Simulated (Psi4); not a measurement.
**C2H6AlF (SMILES [CH3][Al]([CH3])[F]): HSE06/def2-SVP**

What is the vertical ionisation energy of C2H6AlF at HSE06/def2-SVP? 

The results are computed with Psi4 1.11.

7 further runs of the same task are left out: 6 that didn't finish, 1 set aside as unsound or not needed.

## Step 1: The molecule

C2H6AlF has 10 atoms, charge 0, and is taken as a singlet. As SMILES, `[CH3][Al]([CH3])[F]`. Geometry: relaxed at PBE0-D4/def2-TZVP.

Bond lengths: C1–Al2 1.943 Å, Al2–C3 1.942 Å, Al2–F4 1.659 Å, C1–H5 1.092 Å, C1–H6 1.095 Å, C1–H7 1.095 Å, C3–H8 1.095 Å, C3–H9 1.093 Å, C3–H10 1.095 Å. Some angles: C1–Al2–C3 126.3°, C1–Al2–F4 117.4°, C3–Al2–F4 116.3°, Al2–C1–H5 112.4°, Al2–C1–H6 110.9°, Al2–C1–H7 111.1°, Al2–C3–H8 110.9°, Al2–C3–H9 112.6°, Al2–C3–H10 110.9°, H5–C1–H6 107.9°.

## Step 2: A single-point energy at HSE06/def2-SVP

input.json

```json
{
  "schema_name": "qcschema_input",
  "schema_version": 1,
  "molecule": {
    "schema_name": "qcschema_molecule",
    "schema_version": 2,
    "symbols": ["C", "Al", "C", "F", "H", "H", "H", "H", "H", "H"],
    "geometry": [-1.07090779, 2.66942712, -1.62232988, -0.54537496, -0.84149504, -0.68842723, 1.50176535, -2.06565963, 2.1017534, -1.97911017, -3.02469564, -2.42130608, -2.23819162, 2.8669035, -3.31250092, -1.99177134, 3.71028827, -0.08843918, 0.73151298, 3.6231719, -1.97249613, 0.35791413, -3.16850379, 3.42645141, 2.39957423, -0.53630427, 3.15962208, 2.9918144, -3.33026435, 1.42371966],
    "molecular_charge": 0,
    "molecular_multiplicity": 1,
    "fix_symmetry": "c1",
    "fix_com": true,
    "fix_orientation": true
  },
  "driver": "energy",
  "model": {
    "method": "hse06",
    "basis": "def2-SVP"
  },
  "keywords": {
    "puream": true,
    "e_convergence": 1e-09,
    "d_convergence": 1e-08,
    "scf_type": "pk",
    "dft_radial_points": 99,
    "dft_spherical_points": 590,
    "scf_properties": ["MAYER_INDICES", "WIBERG_LOWDIN_INDICES", "MULLIKEN_CHARGES"]
  }
}
```

Run with:

```console
psi4 --qcschema input.json -n 1 --memory 1600MB
```

stdout:

```text
[...]
  Running in c1 symmetry.
[...]
  Nuclear repulsion =  153.324374769205093
[...]
  Multiplicity = 1
[...]
  Nalpha       = 20
  Nbeta        = 20
[...]
    Number of basis functions: 90
[...]
   @RKS iter   1:  -421.18748602020219   -3.83248e-01   1.11519e-02 DIIS/ADIIS
[...]
   @RKS iter  11:  -421.69059713399736   -1.42109e-12   2.81454e-09 DIIS
[...]
    Orbital Energies [Eh]
    ---------------------
    Doubly Occupied:
       1A    -56.133104     2A    -24.699208     3A    -10.195227
       4A    -10.194896     5A     -4.159988     6A     -2.697592
       7A     -2.691806     8A     -2.688134     9A     -1.112112
      10A     -0.682035    11A     -0.673212    12A     -0.438564
      13A     -0.398254    14A     -0.397687    15A     -0.396910
      16A     -0.388701    17A     -0.380640    18A     -0.374555
      19A     -0.336670    20A     -0.274530
[...]
  @RKS Final Energy:  -421.69059713399736
   => Energetics <=
    Nuclear Repulsion Energy =            153.3243747692050931
    One-Electron Energy =                -888.1279118456816377
    Two-Electron Energy =                 345.5384014722683901
    DFT Exchange-Correlation Energy =     -32.4254615297891959
    Empirical Dispersion Energy =           0.0000000000000000
    VV10 Nonlocal Energy =                  0.0000000000000000
    Total Energy =                       -421.6905971339973576
[...]
 Multipole Moments:
 ------------------------------------------------------------------------------------
     Multipole            Electronic (a.u.)      Nuclear  (a.u.)        Total (a.u.)
 ------------------------------------------------------------------------------------
 L = 1.  Multiply by 2.5417464519 to convert [e a0] to [Debye]
 Dipole X            :         20.4024935          -20.0658679            0.3366257
 Dipole Y            :         31.8812321          -31.3738001            0.5074321
 Dipole Z            :         25.6363772          -25.2284107            0.4079665
 Magnitude           :                                                    0.7329671
[...]
  Mulliken Charges: (a.u.)
   Center  Symbol    Alpha    Beta     Spin     Total
       1     C     3.22629  3.22629  0.00000 -0.45259
       2    AL     6.05697  6.05697  0.00000  0.88605
       3     C     3.22528  3.22528  0.00000 -0.45055
       4     F     4.70475  4.70475  0.00000 -0.40951
       5     H     0.46159  0.46159  0.00000  0.07681
       6     H     0.46551  0.46551  0.00000  0.06899
       7     H     0.46559  0.46559  0.00000  0.06882
       8     H     0.46389  0.46389  0.00000  0.07223
       9     H     0.46626  0.46626  0.00000  0.06748
      10     H     0.46387  0.46387  0.00000  0.07227
[...]
```

The result, in JSON:

```text
{
 "driver": "energy",
 "model": {
  "method": "hse06",
  "basis": "def2-SVP"
 },
 "success": true,
 "return_result": -421.69059713399736,
 "properties": {
  "calcinfo_nbasis": 90,
  "calcinfo_nmo": 90,
  "calcinfo_nalpha": 20,
  "calcinfo_nbeta": 20,
  "calcinfo_natom": 10,
  "nuclear_repulsion_energy": 153.3243747692051,
  "return_energy": -421.69059713399736,
  "scf_one_electron_energy": -888.1279118456816,
  "scf_two_electron_energy": 345.5384014722684,
  "scf_xc_energy": -32.425461529789196,
  "scf_dipole_moment": [0.33662567241956864, 0.5074320552736502, 0.4079665146350173],
  "scf_total_energy": -421.69059713399736,
  "scf_iterations": 11
 }
}
```

Wall time 66 s (1 thread of Intel Xeon Platinum 8259CL at 2.50GHz (Skylake/Cascade Lake), shared host); peak memory 0.96 GiB.

## Step 3: The doublet cation: energy and forces at UHSE06/def2-SVP

input.dat

```
memory 1.6 GB

molecule m {
  1 2
  C     -0.566700     1.412600    -0.858500
  Al    -0.288600    -0.445300    -0.364300
  C      0.794700    -1.093100     1.112200
  F     -1.047300    -1.600600    -1.281300
  H     -1.184400     1.517100    -1.752900
  H     -1.054000     1.963400    -0.046800
  H      0.387100     1.917300    -1.043800
  H      0.189400    -1.676700     1.813200
  H      1.269800    -0.283800     1.672000
  H      1.583200    -1.762300     0.753400
  symmetry c1
}

set basis def2-SVP
set reference uks
set puream true
set e_convergence 1e-09
set d_convergence 1e-08
set scf_type pk
set dft_radial_points 99
set dft_spherical_points 590
set maxiter 100

e_tot = gradient('hse06')
```

Run with:

```console
psi4 -i input.dat -o output.dat -n 1
```

output.dat:

```text
[...]
  Running in c1 symmetry.
[...]
  Nuclear repulsion =  153.324374710563518
[...]
  Multiplicity = 2
[...]
  Nalpha       = 20
  Nbeta        = 19
[...]
    Number of basis functions: 90
[...]
   @UKS iter   1:  -421.02558297604958   -2.21345e-01   8.56301e-03 ADIIS/DIIS
[...]
   @UKS iter  13:  -421.32178698480203   -2.55795e-12   4.54043e-09 DIIS
[...]
   @S^2 Observed:                7.621662679E-01
[...]
  @UKS Final Energy:  -421.32178698480203
   => Energetics <=
    Nuclear Repulsion Energy =            153.3243747105635180
    One-Electron Energy =                -878.3136968571717489
    Two-Electron Energy =                 335.8137328330789728
    DFT Exchange-Correlation Energy =     -32.1461976712728372
    Empirical Dispersion Energy =           0.0000000000000000
    VV10 Nonlocal Energy =                  0.0000000000000000
    Total Energy =                       -421.3217869848020314
[...]
 Multipole Moments:
 ------------------------------------------------------------------------------------
     Multipole            Electronic (a.u.)      Nuclear  (a.u.)        Total (a.u.)
 ------------------------------------------------------------------------------------
 L = 1.  Multiply by 2.5417464519 to convert [e a0] to [Debye]
 Dipole X            :         -2.6237060            3.5448471            0.9211411
 Dipole Y            :         -3.9298183            5.3152959            1.3854777
 Dipole Z            :         -3.2032906            4.3220312            1.1187406
 Magnitude           :                                                    2.0049014
[...]
  -Total Gradient:
     Atom            X                  Y                   Z
    ------   -----------------  -----------------  -----------------
       1       -0.001035028313    -0.045314374537     0.001374457572
       2        0.018289959083     0.027871505716     0.022082392238
       3       -0.026840418969     0.005068822638    -0.035809708547
       4       -0.005110501794    -0.007821304344    -0.006170094154
       5        0.005956508598     0.016085671311     0.007965015944
       6        0.003234708078     0.006193864317    -0.011017088801
       7       -0.011032409132     0.006316784157    -0.000892972273
       8        0.016758890939     0.000646283628     0.003280887655
       9        0.001016485645    -0.010784278239     0.002203298371
      10       -0.001231155715     0.001752993007     0.016991657794
[...]
```

Run time: 1.9 min. Hardware: 1 thread of Intel Xeon Platinum 8259CL at 2.50GHz (Skylake/Cascade Lake), shared host; peak memory 0.96 GiB.

## Step 4: What came out

At HSE06/def2-SVP:

```
                                          quantity          value
                     singlet C2H6AlF: total energy  -421.69060 Eh
                    singlet C2H6AlF: dipole moment         1.86 D
                      singlet C2H6AlF: HOMO energy       -7.47 eV
                      singlet C2H6AlF: LUMO energy       -0.54 eV
                    singlet C2H6AlF: HOMO–LUMO gap        6.93 eV
                      doublet cation: total energy  -421.32179 Eh
doublet cation: HOMO energy (highest over α and β)      -15.05 eV
 doublet cation: LUMO energy (lowest over α and β)      -12.58 eV
                              doublet cation: ⟨S²⟩          0.762
          doublet cation: largest force on an atom     2.332 eV/Å
vertical ionisation energy (to the doublet cation)      10.036 eV
```

In words: Removing an electron at fixed nuclei costs 10.04 eV (231 kcal/mol). −ε(HOMO) before ionisation, 7.47 eV, is 2.57 eV below this ionisation energy. Mulliken charges (singlet C2H6AlF) run from -0.45 on C1 to +0.89 on Al2.
